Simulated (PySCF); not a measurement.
# C2H10BOP: the cost of one run

Programs: PySCF 2.14.0, with density-fitted response routines of our own. Each step states its level of theory. These are calculated values for one molecule in the gas phase, unless marked as measured. Atoms are numbered from 0 throughout.

## Step 1: Starting geometry

15 atoms, charge 0, multiplicity 1; geometry from: GFN2-xTB. The atoms were then displaced at random by about 0.01 Å, so the start is not that level's minimum.

Bonds of the start (Å): C0–C1 1.49, C1–O2 1.39, O2–B3 1.53, B3–P4 1.91, C0–H5 1.10, C0–H6 1.11, C0–H7 1.09, C1–H8 1.11, C1–H9 1.09, B3–H10 1.19, B3–H11 1.18, P4–H12 1.38, P4–H13 1.37, P4–H14 1.40.

## Step 2: Optimising the geometry at PBE0-D3(BJ)/def2-SVP

What the job is given:

```
{"job": {"xc": "PBE0", "basis": "def2-SVP", "d3": "d3bj", "grid": 1, "shake": 0.01, "kind": "geom"}, "charge": 0, "multiplicity": 1}
C     -2.144530     0.303900     0.634280
C     -1.154220    -0.726490     0.200700
O      0.102580    -0.144450     0.092820
B      1.362500    -0.916880    -0.301440
P      2.067290     0.843350    -0.038460
H     -3.156730    -0.111530     0.706760
H     -2.187500     1.133100    -0.099600
H     -1.870740     0.752660     1.589770
H     -1.124630    -1.536470     0.956790
H     -1.439220    -1.153890    -0.759270
H      1.722360    -1.709680     0.505210
H      1.383200    -1.262430    -1.427900
H      1.721780     1.318110     1.213550
H      1.365220     1.769560    -0.771300
H      3.337310     1.423770    -0.127910
```

Launch:

```sh
OMP_NUM_THREADS=1 python probes_run.py task.json out
```

This one command runs all jobs of the session in turn.

Q: Estimate the wall time and peak memory of this first job on 1 thread of Arm Neoverse V2, shared host.

About 49 s, with a peak of 0.51 GiB.
